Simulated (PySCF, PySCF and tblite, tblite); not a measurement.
# C7H11N: conformers and averaged spectra, part 2 of 2

PySCF and tblite. Atoms count from 0. The steps go on from the part before.

### Step 9. Couplings, conformer 1: B3LYP/pcSseg-1+pcJ-1

Job settings and geometry (Å):

```
{"job": {"xc": "B3LYP", "basis": {"default": "pcSseg-1", "H": "pcJ-1"}, "nuclei": ["H", "F", "P", "Si", "B"], "kind": "j"}, "charge": 0, "multiplicity": 1}
N      3.585247     0.989333     0.564758
C      2.521098     0.720070     0.196601
C      1.172308     0.380431    -0.249721
C      0.127065     1.320449     0.370620
C     -1.274909     0.962764    -0.107576
C     -1.609856    -0.498624     0.171119
C     -0.567770    -1.432539    -0.435011
C      0.839323    -1.091213     0.040582
H      1.159681     0.526798    -1.345923
H      0.183995     1.232027     1.469174
H      0.372476     2.364999     0.124935
H     -2.010960     1.626738     0.372438
H     -1.347249     1.153995    -1.193490
H     -2.612618    -0.742015    -0.214427
H     -1.649214    -0.659736     1.263589
H     -0.606325    -1.357790    -1.536787
H     -0.798093    -2.481013    -0.188663
H      1.585598    -1.743998    -0.437594
H      0.920400    -1.261422     1.127913
```

What it wrote:

```text
coarse grid: 15488 points
cycle   1  E = -327.9563229512  dE =  8.228e-01  |g| = 5.569e-01  |ddm| = 3.498e+00
cycle   2  E = -327.7802828166  dE =  1.760e-01  |g| = 1.060e+00  |ddm| = 1.448e+00
cycle   3  E = -328.0253550170  dE = -2.451e-01  |g| = 2.190e-01  |ddm| = 9.900e-01
cycle   4  E = -328.0356957517  dE = -1.034e-02  |g| = 6.359e-02  |ddm| = 1.942e-01
cycle   5  E = -328.0366010371  dE = -9.053e-04  |g| = 1.290e-02  |ddm| = 7.320e-02
cycle   6  E = -328.0366399536  dE = -3.892e-05  |g| = 2.290e-03  |ddm| = 1.548e-02
cycle   7  E = -328.0366411621  dE = -1.208e-06  |g| = 4.244e-04  |ddm| = 2.655e-03
final grid: 148544 points
cycle   8  E = -328.1037768923  dE = -5.724e-05  |g| = 5.696e-03  |ddm| = 3.061e-02
cycle   9  E = -328.1037716596  dE =  5.233e-06  |g| = 7.287e-03  |ddm| = 1.089e-02
cycle  10  E = -328.1037851319  dE = -1.347e-05  |g| = 7.506e-04  |ddm| = 6.440e-03
cycle  11  E = -328.1037852356  dE = -1.037e-07  |g| = 3.808e-04  |ddm| = 1.122e-03
cycle  12  E = -328.1037852571  dE = -2.155e-08  |g| = 2.037e-04  |ddm| = 3.958e-04
cycle  13  E = -328.1037852660  dE = -8.895e-09  |g| = 2.721e-05  |ddm| = 1.496e-04
cycle  14  E = -328.1037852662  dE = -1.672e-10  |g| = 3.356e-06  |ddm| = 2.627e-05
converged SCF energy = -328.1037852662

Indirect spin-spin couplings (Hz)
  i      j    bonds     total        FC       PSO       DSO        SD
  8 H    9 H    3     13.478    13.817     2.175    -2.514         -
  8 H   10 H    3      3.969     3.966    -0.033     0.036         -
  8 H   11 H    4     -0.513    -0.318     1.183    -1.378         -
  8 H   14 H    5     -0.260    -0.031     1.167    -1.397         -
  8 H   16 H    4     -0.515    -0.320     1.183    -1.378         -
  8 H   17 H    3      3.972     3.968    -0.033     0.036         -
  8 H   18 H    3     13.478    13.817     2.175    -2.514         -
  9 H   10 H    2    -15.006   -15.026     1.742    -1.722         -
  9 H   11 H    3      4.129     4.175     0.077    -0.123         -
  9 H   12 H    3     14.445    14.822     2.198    -2.575         -
  9 H   13 H    4     -0.553    -0.338     1.222    -1.437         -
  9 H   15 H    5     -0.249    -0.006     1.201    -1.443         -
  9 H   17 H    4     -0.566    -0.358     1.227    -1.434         -
 10 H   11 H    3      3.440     3.522     0.196    -0.278         -
 10 H   12 H    3      4.085     4.125     0.048    -0.088         -
 10 H   13 H    4      1.348     1.555     1.440    -1.647         -
 10 H   14 H    4     -0.589    -0.376     1.218    -1.431         -
 10 H   16 H    5      0.395     0.646     1.440    -1.690         -
 10 H   17 H    4      1.804     2.021     1.493    -1.710         -
 10 H   18 H    4     -0.566    -0.358     1.226    -1.434         -
 11 H   12 H    2    -15.330   -15.318     1.851    -1.863         -
 11 H   13 H    3      3.320     3.420     0.260    -0.360         -
 11 H   14 H    3      4.140     4.195     0.100    -0.156         -
 11 H   15 H    4     -0.582    -0.359     1.247    -1.470         -
 11 H   16 H    4      1.389     1.602     1.466    -1.679         -
 11 H   17 H    5      0.395     0.646     1.440    -1.690         -
 12 H   13 H    3      4.083     4.138     0.105    -0.160         -
 12 H   14 H    3     14.228    14.616     2.234    -2.622         -
 12 H   15 H    4     -0.154    -0.331    -1.201     1.377         -
 12 H   16 H    4     -0.581    -0.358     1.248    -1.470         -
 12 H   18 H    5     -0.248    -0.006     1.201    -1.443         -
 13 H   14 H    2    -15.132   -15.116     1.870    -1.885         -
 13 H   15 H    3      4.090     4.145     0.104    -0.159         -
 13 H   16 H    3      3.314     3.415     0.260    -0.360         -
 13 H   17 H    4      1.342     1.548     1.440    -1.647         -
 13 H   18 H    4     -0.556    -0.341     1.223    -1.437         -
 14 H   15 H    3     14.224    14.612     2.234    -2.622         -
 14 H   16 H    3      4.146     4.202     0.099    -0.154         -
 14 H   17 H    4     -0.589    -0.376     1.218    -1.432         -
 15 H   16 H    2    -15.338   -15.326     1.851    -1.863         -
 15 H   17 H    3      4.088     4.128     0.048    -0.088         -
 15 H   18 H    3     14.441    14.818     2.198    -2.574         -
 16 H   17 H    3      3.434     3.517     0.196    -0.278         -
 16 H   18 H    3      4.140     4.186     0.076    -0.121         -
 17 H   18 H    2    -15.001   -15.020     1.743    -1.724         -
```

Wall time 39 s (1 thread of Arm Neoverse V2, shared host); peak memory 1.2 GiB.

In short: HOMO -8.61 eV, LUMO 0.56 eV; dipole 4.43 D.

### Step 10. Couplings, conformer 2: B3LYP/pcSseg-1+pcJ-1

Job settings and geometry (Å):

```
{"job": {"xc": "B3LYP", "basis": {"default": "pcSseg-1", "H": "pcJ-1"}, "nuclei": ["H", "F", "P", "Si", "B"], "kind": "j"}, "charge": 0, "multiplicity": 1}
N     -1.502943     1.860567     2.035590
C     -1.151773     1.546870     0.977828
C     -0.693943     1.130278    -0.349147
C     -1.258449    -0.255226    -0.707404
C     -0.655898    -1.350530     0.164231
C      0.868325    -1.343674     0.097555
C      1.438596     0.024955     0.457200
C      0.843160     1.124583    -0.413839
H     -1.084833     1.877095    -1.060124
H     -2.356523    -0.246563    -0.627597
H     -1.016187    -0.444702    -1.767167
H     -0.978996    -1.199411     1.209331
H     -1.051919    -2.331101    -0.144133
H      1.188227    -1.612965    -0.925898
H      1.282558    -2.116586     0.764388
H      2.535680     0.024933     0.358101
H      1.222570     0.246710     1.517194
H      1.126866     0.961916    -1.467765
H      1.235678     2.112103    -0.125802
```

What it wrote:

```text
coarse grid: 15488 points
cycle   1  E = -327.9546665398  dE =  8.200e-01  |g| = 5.583e-01  |ddm| = 3.448e+00
cycle   2  E = -327.7833257686  dE =  1.713e-01  |g| = 1.046e+00  |ddm| = 1.359e+00
cycle   3  E = -328.0239709745  dE = -2.406e-01  |g| = 2.254e-01  |ddm| = 9.078e-01
cycle   4  E = -328.0348686905  dE = -1.090e-02  |g| = 6.408e-02  |ddm| = 1.975e-01
cycle   5  E = -328.0357765681  dE = -9.079e-04  |g| = 1.082e-02  |ddm| = 6.708e-02
cycle   6  E = -328.0358029109  dE = -2.634e-05  |g| = 2.361e-03  |ddm| = 1.353e-02
cycle   7  E = -328.0358042552  dE = -1.344e-06  |g| = 4.039e-04  |ddm| = 3.186e-03
final grid: 148544 points
cycle   8  E = -328.1032194331  dE = -5.614e-05  |g| = 6.358e-03  |ddm| = 2.998e-02
cycle   9  E = -328.1032118412  dE =  7.592e-06  |g| = 8.400e-03  |ddm| = 1.238e-02
cycle  10  E = -328.1032296620  dE = -1.782e-05  |g| = 7.380e-04  |ddm| = 7.513e-03
cycle  11  E = -328.1032297218  dE = -5.979e-08  |g| = 5.502e-04  |ddm| = 1.066e-03
cycle  12  E = -328.1032297804  dE = -5.863e-08  |g| = 1.461e-04  |ddm| = 4.259e-04
cycle  13  E = -328.1032297851  dE = -4.677e-09  |g| = 2.659e-05  |ddm| = 1.258e-04
cycle  14  E = -328.1032297853  dE = -1.691e-10  |g| = 3.990e-06  |ddm| = 3.229e-05
converged SCF energy = -328.1032297853

Indirect spin-spin couplings (Hz)
  i      j    bonds     total        FC       PSO       DSO        SD
  8 H    9 H    3      3.081     3.119     0.110    -0.149         -
  8 H   10 H    3      4.952     4.918    -0.181     0.215         -
  8 H   11 H    4     -0.768    -0.537     1.317    -1.548         -
  8 H   12 H    4      0.904     1.101     1.432    -1.629         -
  8 H   14 H    5      0.460     0.711     1.447    -1.698         -
  8 H   15 H    4      0.902     1.099     1.432    -1.629         -
  8 H   16 H    4     -0.769    -0.537     1.317    -1.548         -
  8 H   17 H    3      4.947     4.914    -0.182     0.215         -
  8 H   18 H    3      3.084     3.122     0.109    -0.148         -
  9 H   10 H    2    -14.917   -14.915     1.802    -1.805         -
  9 H   11 H    3      4.027     4.054    -0.011    -0.016         -
  9 H   12 H    3      3.386     3.461     0.171    -0.246         -
  9 H   13 H    4     -0.594    -0.382     1.209    -1.422         -
  9 H   14 H    4      1.396     1.604     1.442    -1.649         -
  9 H   15 H    5      0.486     0.739     1.453    -1.706         -
  9 H   17 H    4     -0.328    -0.128     1.206    -1.406         -
  9 H   18 H    4      1.920     2.138     1.503    -1.721         -
 10 H   11 H    3     14.786    15.159     2.181    -2.554         -
 10 H   12 H    3      4.004     4.058     0.104    -0.159         -
 10 H   14 H    4     -0.558    -0.337     1.234    -1.455         -
 10 H   16 H    5     -0.261    -0.014     1.195    -1.443         -
 10 H   18 H    4     -0.328    -0.128     1.206    -1.406         -
 11 H   12 H    2    -15.561   -15.569     1.782    -1.773         -
 11 H   13 H    3     14.375    14.748     2.186    -2.559         -
 11 H   14 H    3      4.180     4.218     0.031    -0.070         -
 11 H   15 H    4     -0.611    -0.397     1.213    -1.427         -
 11 H   17 H    5     -0.261    -0.014     1.195    -1.442         -
 12 H   13 H    3      4.186     4.239     0.077    -0.129         -
 12 H   14 H    3      3.310     3.407     0.238    -0.336         -
 12 H   15 H    4      1.259     1.472     1.451    -1.664         -
 12 H   16 H    4     -0.611    -0.397     1.213    -1.427         -
 12 H   18 H    5      0.484     0.737     1.453    -1.707         -
 13 H   14 H    2    -15.015   -15.005     1.847    -1.857         -
 13 H   15 H    3      4.184     4.237     0.078    -0.130         -
 13 H   16 H    3     14.379    14.752     2.186    -2.559         -
 13 H   18 H    4     -0.593    -0.380     1.209    -1.422         -
 14 H   15 H    3      3.310     3.408     0.238    -0.336         -
 14 H   16 H    3      4.175     4.213     0.032    -0.071         -
 14 H   17 H    4     -0.556    -0.335     1.234    -1.455         -
 14 H   18 H    4      1.401     1.609     1.442    -1.649         -
 15 H   16 H    2    -15.581   -15.590     1.780    -1.771         -
 15 H   17 H    3      3.999     4.054     0.105    -0.160         -
 15 H   18 H    3      3.391     3.466     0.170    -0.245         -
 16 H   17 H    3     14.782    15.155     2.181    -2.554         -
 16 H   18 H    3      4.018     4.045    -0.012    -0.015         -
 17 H   18 H    2    -14.891   -14.888     1.804    -1.807         -
```

It took 40 s on 1 thread of Arm Neoverse V2, shared host; peak memory 1.2 GiB.

Key values: HOMO -8.61 eV, LUMO 0.38 eV; dipole 4.02 D.

### Step 11. Averages: properties at PBE0/pcSseg-1 in chloroform

Job settings and geometry (Å):

```
{"job": {"study": "conf", "smiles": "N#CC1CCCCC1", "search": {"seed": 9962, "n_embed": 90, "ff_keep": 14, "window": 3.0, "nmax": 8, "temps": [200, 250, 298.15, 350, 400], "t_ref": 298.15, "order": 0.0005, "geom": true}, "level": {"nmr": {"xc": "PBE0", "basis": "pcSseg-1", "solvent": "chloroform"}, "sp": {"xc": "CAM-B3LYP", "basis": "def2-SVPD", "solvent": "chloroform"}, "j": {"xc": "B3LYP", "basis": {"default": "pcSseg-1", "H": "pcJ-1"}, "nuclei": ["H", "F", "P", "Si", "B"], "top": 4}}, "kind": "conf"}, "charge": 0, "multiplicity": 1}
N      3.585247     0.989333     0.564758
C      2.521098     0.720070     0.196601
C      1.172308     0.380431    -0.249721
C      0.127065     1.320449     0.370620
C     -1.274909     0.962764    -0.107576
C     -1.609856    -0.498624     0.171119
C     -0.567770    -1.432539    -0.435011
C      0.839323    -1.091213     0.040582
H      1.159681     0.526798    -1.345923
H      0.183995     1.232027     1.469174
H      0.372476     2.364999     0.124935
H     -2.010960     1.626738     0.372438
H     -1.347249     1.153995    -1.193490
H     -2.612618    -0.742015    -0.214427
H     -1.649214    -0.659736     1.263589
H     -0.606325    -1.357790    -1.536787
H     -0.798093    -2.481013    -0.188663
H      1.585598    -1.743998    -0.437594
H      0.920400    -1.261422     1.127913
```

What it wrote:

```text
conformer  sym    E(xTB)   E(DFT)   G(298.15 K)  weight  dipole/D
    1     Cs      0.052    0.000    0.000   0.6409    5.427
    2     Cs      0.000    0.241    0.343   0.3591    5.094

mean shielding (ppm) by class
class atoms           200 K      250 K   298.15 K      350 K      400 K
  0 N  0             -19.75    -19.878     -19.96    -20.023    -20.068
  1 C  1             52.431     52.443     52.451     52.457     52.461
  2 C  2            156.077    156.098    156.111    156.121    156.128
  3 C  3,7          153.015    153.031    153.042     153.05    153.055
  4 C  4,6          158.161    158.238    158.287    158.325    158.352
  5 C  5             157.33    157.308    157.293    157.282    157.274
  6 H  8             28.912     28.897     28.888      28.88     28.875
  7 H  9,18          29.769     29.756     29.748     29.741     29.736
  8 H  10,17         29.513     29.525     29.532     29.538     29.542
  9 H  11,16         29.589     29.591     29.593     29.594     29.594
 10 H  12,15         29.962     29.952     29.946     29.942     29.938
 11 H  13            29.829      29.84     29.846     29.852     29.855
 12 H  14            29.943     29.929      29.92     29.913     29.908
```

Wall time 2.7 min (1 thread of Arm Neoverse V2, shared host). This counts the runs that the step sums up.

The search (ETKDG and KDG, MMFF94s, GFN2-xTB) embedded 90 structures, kept 5 distinct ones after the force field and 2 after xTB; 2 were carried on (window 3.0 kcal/mol at the search's own energies). Energies: CAM-B3LYP/def2-SVPD in chloroform with D3(BJ).

Conformer by conformer (298 K):

| no. | group | mirror pair | ΔE xTB | ΔE DFT | ΔG | weight (%) | μ (D) | A, B, C (GHz) |
| --- | --- | --- | --- | --- | --- | --- | --- | --- |
| 1 | Cs | no | 0.05 | 0.00 | 0.00 | 64.1 | 5.43 | 4.27, 1.40, 1.13 |
| 2 | Cs | no | 0.00 | 0.24 | 0.34 | 35.9 | 5.09 | 3.03, 1.76, 1.56 |

Energies in kcal/mol. ΔG holds xTB vibrations and rotation, symmetry numbers and mirror pairs.

Weights (%) by temperature:

| no. | 200 K | 250 K | 298 K | 350 K | 400 K |
| --- | --- | --- | --- | --- | --- |
| 1 | 68.5 | 65.8 | 64.1 | 62.8 | 61.8 |
| 2 | 31.5 | 34.2 | 35.9 | 37.2 | 38.2 |

How the weights hang on the way they are made:

| scheme | 1 | 2 | mean μ (D) |
| --- | --- | --- | --- |
| DFT free energy | 64 | 36 | 5.31 |
| DFT energy, symmetry counted | 60 | 40 | 5.29 |
| DFT energy alone | 60 | 40 | 5.29 |
| xTB energy, symmetry counted | 48 | 52 | 5.25 |
| xTB free energy | 52 | 48 | 5.27 |
| lowest conformer only | 100 | 0 | 5.43 |
| equal weights | 50 | 50 | 5.26 |
| conformers found from three starts alone | 0 | 100 | 5.09 |

Shifts against references run at the same level ($^{15}$N NH3 267.8, $^{13}$C TMS 185.2, $^{1}$H TMS 31.25 ppm of shielding), by class of atoms, at 298 K:

| atoms | environment | no. 1 | no. 2 | average |
| --- | --- | --- | --- | --- |
| C1 | nitrile carbon | 132.9 | 132.4 | 132.7 |
| C3, C7 | sp3 CH2 in a ring | 32.3 | 31.7 | 32.1 |
| C2 | sp3 CH α to a nitrile | 29.3 | 28.6 | 29.1 |
| C5 | sp3 CH2 in a ring | 27.6 | 28.4 | 27.9 |
| C4, C6 | sp3 CH2 in a ring | 27.9 | 25.1 | 26.9 |
| H8 | hydrogen on an sp3 CH α to a nitrile | 2.16 | 2.72 | 2.36 |
| H10, H17 | hydrogen on an sp3 CH2 in a ring | 1.87 | 1.44 | 1.71 |
| H11, H16 | hydrogen on an sp3 CH2 in a ring | 1.68 | 1.61 | 1.65 |
| H9, H18 | hydrogen on an sp3 CH2 in a ring | 1.32 | 1.81 | 1.50 |
| H13 | hydrogen on an sp3 CH2 in a ring | 1.54 | 1.16 | 1.40 |
| H14 | hydrogen on an sp3 CH2 in a ring | 1.14 | 1.66 | 1.33 |
| H12, H15 | hydrogen on an sp3 CH2 in a ring | 1.18 | 1.53 | 1.30 |
| N0 | nitrile nitrogen | 286.1 | 290.8 | 287.8 |

Couplings (Hz, B3LYP/pcSseg-1+pcJ-1; one pair named for each class), from conformers that hold 100 % of the weight:

| pair | bonds | no. 1 | no. 2 | average |
| --- | --- | --- | --- | --- |
| H11–H12 | 2 | -15.3 | -15.6 | -15.4 |
| H13–H14 | 2 | -15.1 | -15.0 | -15.1 |
| H9–H10 | 2 | -15.0 | -14.9 | -15.0 |
| H9–H12 | 3 | 14.4 | 3.4 | 10.5 |
| H12–H14 | 3 | 14.2 | 3.3 | 10.3 |
| H8–H9 | 3 | 13.5 | 3.1 | 9.8 |
| H10–H11 | 3 | 3.4 | 14.8 | 7.5 |
| H11–H13 | 3 | 3.3 | 14.4 | 7.3 |
| H8–H10 | 3 | 4.0 | 5.0 | 4.3 |
| H11–H14 | 3 | 4.1 | 4.2 | 4.2 |
| H12–H13 | 3 | 4.1 | 4.2 | 4.1 |
| H10–H17 | 4 | 1.8 | 0.0 | 1.2 |
| H11–H16 | 4 | 1.4 | 0.0 | 0.9 |
| H10–H13 | 4 | 1.4 | 0.0 | 0.9 |
| H9–H18 | 4 | 0.0 | 1.9 | 0.7 |
| H8–H11 | 4 | -0.5 | -0.8 | -0.6 |
| H11–H15 | 4 | -0.6 | -0.6 | -0.6 |
| H10–H14 | 4 | -0.6 | -0.6 | -0.6 |
| H9–H13 | 4 | -0.6 | -0.6 | -0.6 |

Effective distances for nuclear Overhauser effects, ⟨r⁻⁶⟩^(−1/6) over all pairs of two classes (Å): H13···H14 1.77; H9···H10 1.98; H11···H12 1.98; H8···H10 2.46; H11···H14 2.48; H12···H13 2.48; H11···H13 2.64; H8···H9 2.77.

### Step 12. Summary of results

This closing draws on all 2 parts.

| quantity | value |
| --- | --- |
| conformers | 2; the first in weight is no. 1 (Cs), 64 % at 298 K |
| root-mean-square dipole | 5.31 D |
| averaged $^{13}$C shifts (PBE0/pcSseg-1 in chloroform) | 132.7, 32.1, 29.1, 27.9, 26.9 ppm |
| averaged $^{1}$H shifts (PBE0/pcSseg-1 in chloroform) | 2.36, 1.71, 1.65, 1.50, 1.40, 1.33, 1.30 ppm |

At 298 K conformer 1 holds 64 % of the ensemble (69 % at 200 K, 62 % at 400 K). xTB puts no. 2 lowest, DFT no. 1. Among conformers over 5 %, H8 differs by 0.56 ppm, while the average moves by 0.04 ppm from 200 to 400 K. Among vicinal couplings, H10–H11 differs most between the conformers listed (3.4 for no. 1, 14.8 for no. 2; average 7.5 Hz).
